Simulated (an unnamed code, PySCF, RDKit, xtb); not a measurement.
# Isomers of C2H7NO2W, a sample narrowed down, part 2 of 2

A sample of isomers of C2H7NO2W is drawn. Aim: find which of them has the lowest free energy at 298.15 K, then its properties. The sample is small against all isomers, and the most stable one of this formula need not be in it. One structure proposed beforehand is put among the starts (marked given), to see whether the search confirms or beats it.

xtb, the unnamed code and PySCF; isolated molecules. Earlier steps stand in the parts before.

## Step 11: c667 at CCSD(T)/def2-SVP

input.yaml

```yaml
basis:
  gaussian:
    orbitals: def2-SVP
crystal:
  periodic: [false, false, false]
  atoms:
    - symbol: C
      position_ang: [-1.118512, -1.198453, 1.683132]
    - symbol: C
      position_ang: [1.205123, -0.091296, -1.635425]
    - symbol: "N"
      position_ang: [-0.708552, 0.085636, 1.288062]
    - symbol: O
      position_ang: [-1.105892, 1.634498, -1.100419]
    - symbol: O
      position_ang: [1.745635, 1.807525, 0.617091]
    - symbol: W
      position_ang: [0.180239, 1.025746, -0.159367]
    - symbol: H
      position_ang: [-2.149796, -1.354356, 1.299436]
    - symbol: H
      position_ang: [-0.511707, -2.019874, 1.253591]
    - symbol: H
      position_ang: [-1.169592, -1.305101, 2.781826]
    - symbol: H
      position_ang: [1.679744, 0.576357, -2.378266]
    - symbol: H
      position_ang: [0.546916, -0.791989, -2.171540]
    - symbol: H
      position_ang: [2.004067, -0.670451, -1.140170]
    - symbol: H
      position_ang: [1.996424, 2.724867, 0.760615]
magnetization:
  spin_polarized: true
  initial_magnetization: 2
correlation:
  method: ccsd_t
  frozen_orbitals: {H: 0, "N": 1, C: 1, O: 1, W: 0}
scf:
  omitted_lower_state_checks: [cluster_reference]
```

The run is started by

```bash
$ dft run input.yaml --threads 2 --pin off --max-ram 6090MiB --events-out events.jsonl --progress --plain --runs-dir runs
```

The log of the run, shortened:

```text
Warning: RAYON_NUM_THREADS=2 ignored (pool sized by the plan → 2); use --threads N
Functional definition: HF
  name "HF"
[...]
1372 factors; integrals over basis functions are off by at most 1.6e-3 eV
[...]
mean field -9528.21839196 eV, -350.1555674460 hartree, gradient 1.8e-6 eV, S^2 2.023817; 4 other end points of the search recorded, 0 dependent functions left out
5 core orbitals not correlated: weight in the atoms' cores, before any rotation towards them, 1.000 or more for the frozen orbitals, at most 0.000 for the correlated occupied ones
reference -9528.21839196 eV, -350.1555674460 hartree; 24, 22 occupied and 108, 110 virtual orbitals, 1372 factors
second order -31.21855043 eV of doubles, -0.00000000 eV of singles
cycle   1  -29.89285893 eV  change     1.3e0 eV  update   2.5e-1
[...]
cycle  16  -31.59629861 eV  change   -3.5e-6 eV  update   5.2e-5
perturbative correction -1.30500189 eV, -0.0479579349 hartree
Total energy: -9561.11969246 eV, -351.3646679382 hartree
Checks for a lower state left out: cluster_reference
```

It took 6.4 min on 2 threads of Arm Neoverse V1, shared host; peak memory 3.3 GiB.

## Step 12: Free energies and the winner

Energies in kcal/mol from c263d; G adds the thermal terms to the CCSD(T)/def2-SVP + MP2/def2-TZVPP - MP2/def2-SVP energy.

| label | SMILES | spin | PBE0-D4/def2-SVP | HF/def2-SVP | MP2/def2-SVP | CCSD(T)/def2-SVP + MP2/def2-TZVPP - MP2/def2-SVP | G | share at equilibrium | T1 |
| --- | --- | --- | --- | --- | --- | --- | --- | --- | --- |
| c263d | C[N]=[W]([CH3])(=[O])[OH] | singlet | 0.0 | 0.0 | 0.0 | 0.0 | 0.0 | 100.0 % | 0.020 |
| c667 | C[N]=[W]([CH3])(=[O])[OH] | triplet | 61.6 | 32.4 | 86.3 | 69.3 | 68.1 | < 0.1 % | 0.025 |
| c948 | [CH3][W]1([OH])([OH2])[CH][N]1 ‡ | singlet | 75.2 | 56.8 | 97.0 | 73.5 | 73.6 | < 0.1 % | 0.030 |

‡ marks the bonded skeleton alone, with all bonds drawn single: no Lewis structure was assigned that passes a check against the bond lengths.

Lowest found: c263d, `C[N]=[W]([CH3])(=[O])[OH]`, a singlet. Bond lengths: C1–N3 1.419 Å, C2–W6 2.117 Å, N3–W6 1.749 Å, O4–W6 1.711 Å, O5–W6 1.898 Å, C1–H7 1.104 Å, C1–H8 1.105 Å, C1–H9 1.104 Å, C2–H10 1.101 Å, C2–H11 1.102 Å, C2–H12 1.104 Å, O5–H13 0.962 Å. Some angles: C1–N3–W6 154.4°, C2–W6–N3 103.0°, C2–W6–O4 105.4°, C2–W6–O5 110.9°, N3–W6–O4 109.3°, N3–W6–O5 112.6°, O4–W6–O5 114.8°, N3–C1–H7 110.1°, N3–C1–H8 112.2°, N3–C1–H9 110.8°.

```xyz
13

C     1.3742    0.6755   -0.6546
C    -2.0504   -1.7871   -0.9696
N     0.6191   -0.3702   -1.2452
O    -1.3777    0.2549   -3.1387
O     0.0733   -2.4032   -3.4301
W    -0.6012   -1.0262   -2.3122
H     1.2511    0.6603    0.4420
H     1.0640    1.6711   -1.0194
H     2.4504    0.5492   -0.8636
H    -2.4440   -0.9975   -0.3113
H    -1.6089   -2.5742   -0.3366
H    -2.8923   -2.2131   -1.5419
H     0.9620   -2.7637   -3.5034
```

## Step 13: Density, orbitals and dipole (PBE0/def2-SVPD)

input.yaml

```yaml
crystal:
  periodic: [false, false, false]
  atoms:
    - {symbol: C, position_ang: [1.374152, 0.675501, -0.654637]}
    - {symbol: C, position_ang: [-2.050399, -1.787123, -0.969554]}
    - {symbol: N, position_ang: [0.619067, -0.370210, -1.245226]}
    - {symbol: O, position_ang: [-1.377728, 0.254859, -3.138741]}
    - {symbol: O, position_ang: [0.073342, -2.403182, -3.430070]}
    - {symbol: W, position_ang: [-0.601213, -1.026239, -2.312173]}
    - {symbol: H, position_ang: [1.251148, 0.660334, 0.441978]}
    - {symbol: H, position_ang: [1.063962, 1.671135, -1.019448]}
    - {symbol: H, position_ang: [2.450355, 0.549163, -0.863566]}
    - {symbol: H, position_ang: [-2.444020, -0.997455, -0.311307]}
    - {symbol: H, position_ang: [-1.608912, -2.574242, -0.336612]}
    - {symbol: H, position_ang: [-2.892257, -2.213085, -1.541930]}
    - {symbol: H, position_ang: [0.962008, -2.763670, -3.503404]}
basis:
  gaussian:
    orbitals: def2-SVPD
hamiltonian:
  xc: {name: PBE0}
output: {forces: true, orbitals: {seedname: orbitals}}
```

The run is started by

```bash
$ dft run input.yaml --threads 2 --pin off --max-ram 6090MiB --events-out events.jsonl --progress --plain --runs-dir runs
```

The log of the run, shortened:

```text
Warning: RAYON_NUM_THREADS=2 ignored (pool sized by the plan → 2); use --threads N
Functional definition: PBE0
  name "PBE0"
[...]
1687 factors; their error is unknown
[...]
mean field -9586.78062969 eV, -352.3076899880 hartree, gradient 6.1e-5 eV, S^2 0.000000; 0 other end points of the search recorded, 0 dependent functions left out
[...]
reference -9586.78067404 eV, -352.3076916178 hartree; 28, 28 occupied and 169, 169 virtual orbitals, 1687 factors
Total energy: -9586.78067404 eV, -352.3076916178 hartree
Atom 0 at     1.374152     0.675501    -0.654637 Å, force     0.056808     0.086073     0.041245 eV/Å
Atom 1 at    -2.050399    -1.787123    -0.969554 Å, force    -0.051200    -0.039090     0.054977 eV/Å
Atom 2 at     0.619067    -0.370210    -1.245226 Å, force     0.065536     0.023278     0.067244 eV/Å
Atom 3 at    -1.377728     0.254859    -3.138741 Å, force    -0.082807     0.134796    -0.131335 eV/Å
Atom 4 at     0.073342    -2.403182    -3.430070 Å, force     0.153697    -0.185556    -0.171455 eV/Å
Atom 5 at    -0.601213    -1.026239    -2.312173 Å, force     0.004033     0.009217     0.179320 eV/Å
Atom 6 at     1.251148     0.660334     0.441978 Å, force    -0.005867    -0.013103    -0.048451 eV/Å
Atom 7 at     1.063962     1.671135    -1.019448 Å, force    -0.002504    -0.061644     0.001730 eV/Å
Atom 8 at     2.450355     0.549163    -0.863566 Å, force    -0.049734    -0.010294    -0.001209 eV/Å
Atom 9 at    -2.444020    -0.997455    -0.311307 Å, force     0.009906    -0.027317    -0.021255 eV/Å
Atom 10 at    -1.608912    -2.574242    -0.336612 Å, force    -0.013657     0.020844    -0.016081 eV/Å
Atom 11 at    -2.892257    -2.213085    -1.541930 Å, force     0.021653     0.012671     0.018061 eV/Å
Atom 12 at     0.962008    -2.763670    -3.503404 Å, force    -0.105865     0.050123     0.027209 eV/Å
Dipole moment:     0.471553    -0.316148     0.371348 e Å
```

Run time: 9.6 s. Hardware: 2 threads of Arm Neoverse V1, shared host; peak memory 0.57 GiB.

## Step 14: Electronic excitations (TD-CAM-B3LYP/def2-SVPD)

An in-house driver calls PySCF's response routines at TD-CAM-B3LYP/def2-SVPD; it has no typed input.

The log of the run:

```text
coarse grid: 52080 points
cycle   1  E = -352.1151608857  dE = -1.241e+01  |g| = 1.296e+00  |ddm| = 8.281e+00
cycle   2  E = -350.9205336010  dE =  1.195e+00  |g| = 2.794e+00  |ddm| = 3.176e+00
cycle   3  E = -352.3972326122  dE = -1.477e+00  |g| = 5.526e-01  |ddm| = 2.207e+00
cycle   4  E = -352.4582374688  dE = -6.100e-02  |g| = 1.536e-01  |ddm| = 5.747e-01
cycle   5  E = -352.4615629678  dE = -3.325e-03  |g| = 6.978e-02  |ddm| = 1.577e-01
cycle   6  E = -352.4626094702  dE = -1.047e-03  |g| = 1.147e-02  |ddm| = 7.268e-02
cycle   7  E = -352.4626295848  dE = -2.011e-05  |g| = 8.067e-03  |ddm| = 1.811e-02
cycle   8  E = -352.4626438515  dE = -1.427e-05  |g| = 2.757e-03  |ddm| = 8.755e-03
cycle   9  E = -352.4626458555  dE = -2.004e-06  |g| = 5.025e-04  |ddm| = 4.017e-03
final grid: 109024 points
cycle  10  E = -352.4626891625  dE = -9.714e-08  |g| = 6.880e-04  |ddm| = 2.955e-03
cycle  11  E = -352.4626888667  dE =  2.957e-07  |g| = 1.459e-03  |ddm| = 1.647e-03
cycle  12  E = -352.4626892721  dE = -4.054e-07  |g| = 1.334e-04  |ddm| = 1.072e-03
cycle  13  E = -352.4626892772  dE = -5.036e-09  |g| = 4.600e-05  |ddm| = 1.629e-04
cycle  14  E = -352.4626892783  dE = -1.134e-09  |g| = 5.446e-05  |ddm| = 1.424e-04
cycle  15  E = -352.4626892792  dE = -9.082e-10  |g| = 5.771e-06  |ddm| = 8.315e-05
converged SCF energy = -352.4626892792

Static polarisability (au): isotropic 82.788, principal 73.087 76.408 98.870

Singlet excitations
state   eV       nm        f      main configurations
  1   4.7153    262.9   0.00875   H->L 0.65, H->L+1 0.17
  2   4.8516    255.6   0.00375   H->L+1 0.45, H->L 0.22, H->L+2 0.20
  3   5.0317    246.4   0.00112   H-1->L 0.84, H->L+1 0.09
  4   5.9427    208.6   0.03785   H-1->L+1 0.41, H-2->L 0.13, H-1->L+2 0.11
  5   6.0306    205.6   0.00190   H-2->L 0.68, H-3->L 0.15
  6   6.1603    201.3   0.00699   H-3->L 0.57, H-2->L 0.13
  7   6.2006    200.0   0.00372   H->L+3 0.45, H->L+2 0.21, H->L+1 0.12
  8   6.4277    192.9   0.03192   H->L+2 0.27, H->L+5 0.23

Triplet excitations (Tamm-Dancoff, eV): 4.1165 4.4405 4.5198
```

The roots found:

| excited state | energy (eV) | strength |
| --- | --- | --- |
| 1 | 4.715 | 0.0088 |
| 2 | 4.852 | 0.0037 |
| 3 | 5.032 | 0.0011 |
| 4 | 5.943 | 0.0379 |
| 5 | 6.031 | 0.0019 |
| 6 | 6.160 | 0.0070 |
| 7 | 6.201 | 0.0037 |
| 8 | 6.428 | 0.0319 |

## Step 15: The cation at the same geometry (PBE0/def2-SVPD)

input.yaml

```yaml
basis:
  gaussian:
    orbitals: def2-SVPD
crystal:
  periodic: [false, false, false]
  atoms:
    - symbol: C
      position_ang: [1.374152, 0.675501, -0.654637]
    - symbol: C
      position_ang: [-2.050399, -1.787123, -0.969554]
    - symbol: "N"
      position_ang: [0.619067, -0.370210, -1.245226]
    - symbol: O
      position_ang: [-1.377728, 0.254859, -3.138741]
    - symbol: O
      position_ang: [0.073342, -2.403182, -3.430070]
    - symbol: W
      position_ang: [-0.601213, -1.026239, -2.312173]
    - symbol: H
      position_ang: [1.251148, 0.660334, 0.441978]
    - symbol: H
      position_ang: [1.063962, 1.671135, -1.019448]
    - symbol: H
      position_ang: [2.450355, 0.549163, -0.863566]
    - symbol: H
      position_ang: [-2.444020, -0.997455, -0.311307]
    - symbol: H
      position_ang: [-1.608912, -2.574242, -0.336612]
    - symbol: H
      position_ang: [-2.892257, -2.213085, -1.541930]
    - symbol: H
      position_ang: [0.962008, -2.763670, -3.503404]
total_charge: 1
magnetization:
  spin_polarized: true
  initial_magnetization: 1
hamiltonian:
  xc: pbe0
```

The run is started by

```bash
$ dft run input.yaml --threads 2 --pin off --max-ram 6090MiB --events-out events.jsonl --progress --plain --runs-dir runs
```

The log of the run:

```text
Warning: RAYON_NUM_THREADS=2 ignored (pool sized by the plan → 2); use --threads N
Functional definition: PBE0
  name "PBE0"
  parameter a = 0.25
  parameter kappa = 0.804
  parameter beta = 0.06672455060314922
  exchange = (1 - a)*pbe_x(kappa = kappa, mu = beta*pi^2/3) + a*exact_x
  correlation = pbe_c(beta = beta)
1687 factors; their error is unknown
mean field evaluation 1: about -9552.1457 eV, gradient 8.1e1 eV
mean field evaluation 2: about -9399.4651 eV, gradient 2.0e2 eV
mean field evaluation 4: about -9574.7363 eV, gradient 2.7e1 eV
mean field evaluation 8: about -9577.4607 eV, gradient 5.8e-1 eV
mean field evaluation 16: about -9577.5002 eV, gradient 9.6e-3 eV
mean field evaluation 32: about -9577.5002 eV, gradient 5.3e-5 eV
mean field -9577.50023895 eV, -351.9666419185 hartree, gradient 1.5e-5 eV, S^2 0.769711; 2 other end points of the search recorded, 0 dependent functions left out
reference -9577.50028374 eV, -351.9666435646 hartree; 28, 27 occupied and 169, 170 virtual orbitals, 1687 factors
Total energy: -9577.50028374 eV, -351.9666435646 hartree
```

It took 25 s on 2 threads of Arm Neoverse V1, shared host; peak memory 0.73 GiB.

Difference from the parent: 9.28 eV.

## Step 16: The anion at the same geometry (PBE0/def2-SVPD)

input.yaml: that of step 15 with these lines changed.

```diff
@@ -1,4 +1,3 @@
 basis:
-  gaussian:
-    orbitals: def2-SVPD
+  gaussian: {orbitals: def2-SVPD}
 crystal:
@@ -10,3 +9,3 @@
       position_ang: [-2.050399, -1.787123, -0.969554]
-    - symbol: "N"
+    - symbol: N
       position_ang: [0.619067, -0.370210, -1.245226]
@@ -32,7 +31,5 @@
       position_ang: [0.962008, -2.763670, -3.503404]
-total_charge: 1
-magnetization:
-  spin_polarized: true
-  initial_magnetization: 1
-hamiltonian:
-  xc: pbe0
+total_charge: -1
+magnetization: {spin_polarized: true, initial_magnetization: 1}
+hamiltonian: {xc: pbe0}
+scf: {lower_state_search: "off"}
```

The run is started by

```bash
$ dft run input.yaml --threads 2 --pin off --max-ram 6090MiB --events-out events.jsonl --progress --plain --runs-dir runs
```

The log of the run, shortened:

```text
Warning: RAYON_NUM_THREADS=2 ignored (pool sized by the plan → 2); use --threads N
Functional definition: PBE0
  name "PBE0"
[...]
1687 factors; their error is unknown
[...]
mean field -9586.39189482 eV, -352.2934042449 hartree, gradient 5.5e-6 eV, S^2 0.753947; 0 other end points of the search recorded, 0 dependent functions left out
reference -9586.39194344 eV, -352.2934060315 hartree; 29, 28 occupied and 168, 169 virtual orbitals, 1687 factors
Total energy: -9586.39194344 eV, -352.2934060315 hartree
Checks for a lower state left out: stability, starts, cluster_reference, orbital_swaps, neighbouring_geometries, increment
```

It took 14 s on 2 threads of Arm Neoverse V1, shared host; peak memory 0.63 GiB.

Parent less the species with the added electron: -0.39 eV. The extra electron isn't bound at this geometry, so the number measures the basis, not the molecule.

## Step 17: The triplet at the same geometry (PBE0/def2-SVPD)

input.yaml

```yaml
crystal:
  periodic: [false, false, false]
  atoms:
    - {symbol: C, position_ang: [1.374152, 0.675501, -0.654637]}
    - {symbol: C, position_ang: [-2.050399, -1.787123, -0.969554]}
    - {symbol: N, position_ang: [0.619067, -0.370210, -1.245226]}
    - {symbol: O, position_ang: [-1.377728, 0.254859, -3.138741]}
    - {symbol: O, position_ang: [0.073342, -2.403182, -3.430070]}
    - {symbol: W, position_ang: [-0.601213, -1.026239, -2.312173]}
    - {symbol: H, position_ang: [1.251148, 0.660334, 0.441978]}
    - {symbol: H, position_ang: [1.063962, 1.671135, -1.019448]}
    - {symbol: H, position_ang: [2.450355, 0.549163, -0.863566]}
    - {symbol: H, position_ang: [-2.444020, -0.997455, -0.311307]}
    - {symbol: H, position_ang: [-1.608912, -2.574242, -0.336612]}
    - {symbol: H, position_ang: [-2.892257, -2.213085, -1.541930]}
    - {symbol: H, position_ang: [0.962008, -2.763670, -3.503404]}
basis:
  gaussian: {orbitals: def2-SVPD}
magnetization: {spin_polarized: true, initial_magnetization: 2}
hamiltonian: {xc: {name: PBE0}}
```

The run is started by

```bash
$ dft run input.yaml --threads 2 --pin off --max-ram 6090MiB --events-out events.jsonl --progress --plain --runs-dir runs
```

The log of the run:

```text
Warning: RAYON_NUM_THREADS=2 ignored (pool sized by the plan → 2); use --threads N
Functional definition: PBE0
  name "PBE0"
  parameter a = 0.25
  parameter kappa = 0.804
  parameter beta = 0.06672455060314922
  exchange = (1 - a)*pbe_x(kappa = kappa, mu = beta*pi^2/3) + a*exact_x
  correlation = pbe_c(beta = beta)
1687 factors; their error is unknown
mean field evaluation 1: about -9566.2742 eV, gradient 6.5e1 eV
mean field evaluation 2: about -9474.2875 eV, gradient 1.6e2 eV
mean field evaluation 4: about -9581.9148 eV, gradient 1.6e1 eV
mean field evaluation 8: about -9582.8362 eV, gradient 3.6e-1 eV
mean field evaluation 16: about -9582.8849 eV, gradient 6.5e-2 eV
mean field evaluation 32: about -9582.8855 eV, gradient 7.4e-4 eV
mean field -9582.88547718 eV, -352.1645457734 hartree, gradient 1.5e-5 eV, S^2 2.009977; 4 other end points of the search recorded, 0 dependent functions left out
reference -9582.88552180 eV, -352.1645474132 hartree; 29, 27 occupied and 168, 170 virtual orbitals, 1687 factors
Total energy: -9582.88552180 eV, -352.1645474132 hartree
```

Run time: 44 s. Hardware: 2 threads of Arm Neoverse V1, shared host; peak memory 1 GiB.

It lies 3.90 eV above the singlet.

## Step 18: What came out

The summary covers parts 1 to 2.

| quantity | value |
| --- | --- |
| lowest structure found | C[N]=[W]([CH3])(=[O])[OH], singlet |
| next finalist | C[N]=[W]([CH3])(=[O])[OH], triplet, 68.1 kcal/mol higher in G |
| share at equilibrium, among the finalists | 100.0 % |
| funnel | 10 starts, 5 minima at GFN2-xTB, 5 screening runs, 3 relaxed, 3 ranked |
| dipole moment (PBE0/def2-SVPD) | 3.26 D |
| HOMO energy (PBE0/def2-SVPD) | -7.51 eV |
| LUMO energy (PBE0/def2-SVPD) | -1.34 eV |
| HOMO–LUMO gap (PBE0/def2-SVPD) | 6.17 eV |
| lowest excitation (TD-CAM-B3LYP/def2-SVPD) | 4.72 eV (f = 0.009) |
| strongest of the states computed, same level | 5.94 eV (f = 0.038) |
| lowest triplet excitation, same level, Tamm-Dancoff | 4.12 eV |
| vertical ionisation energy | 9.28 eV |
| vertical electron affinity | -0.39 eV (unbound: the value depends on the basis) |
| vertical triplet less singlet | +3.90 eV |

In words: The lowest structure found is `C[N]=[W]([CH3])(=[O])[OH]`. The margin of 68.1 kcal/mol over the next finalist is beyond the usual error of the last level; it says nothing of structures that weren't ranked. PBE0-D4/def2-SVP, HF/def2-SVP and MP2/def2-SVP already put its bonding pattern lowest among the structures in one piece. A large T1 diagnostic among the finalists warns that one reference determinant may not suffice. It concerns: the winner; the finalist [CH3][W]1([OH])([OH2])[CH][N]1 ‡ (singlet). Spin-orbit coupling, which matters for elements this heavy, is left out. The structure proposed beforehand is the winner. Lowest found is not proven lowest: the search is finite, and each finalist counts with one conformer. Only 1 drawn pattern was tried, so whole families of isomers are missing, and the result ranks this sample alone.

‡ marks the bonded skeleton alone, with all bonds drawn single: no Lewis structure was assigned that passes a check against the bond lengths.
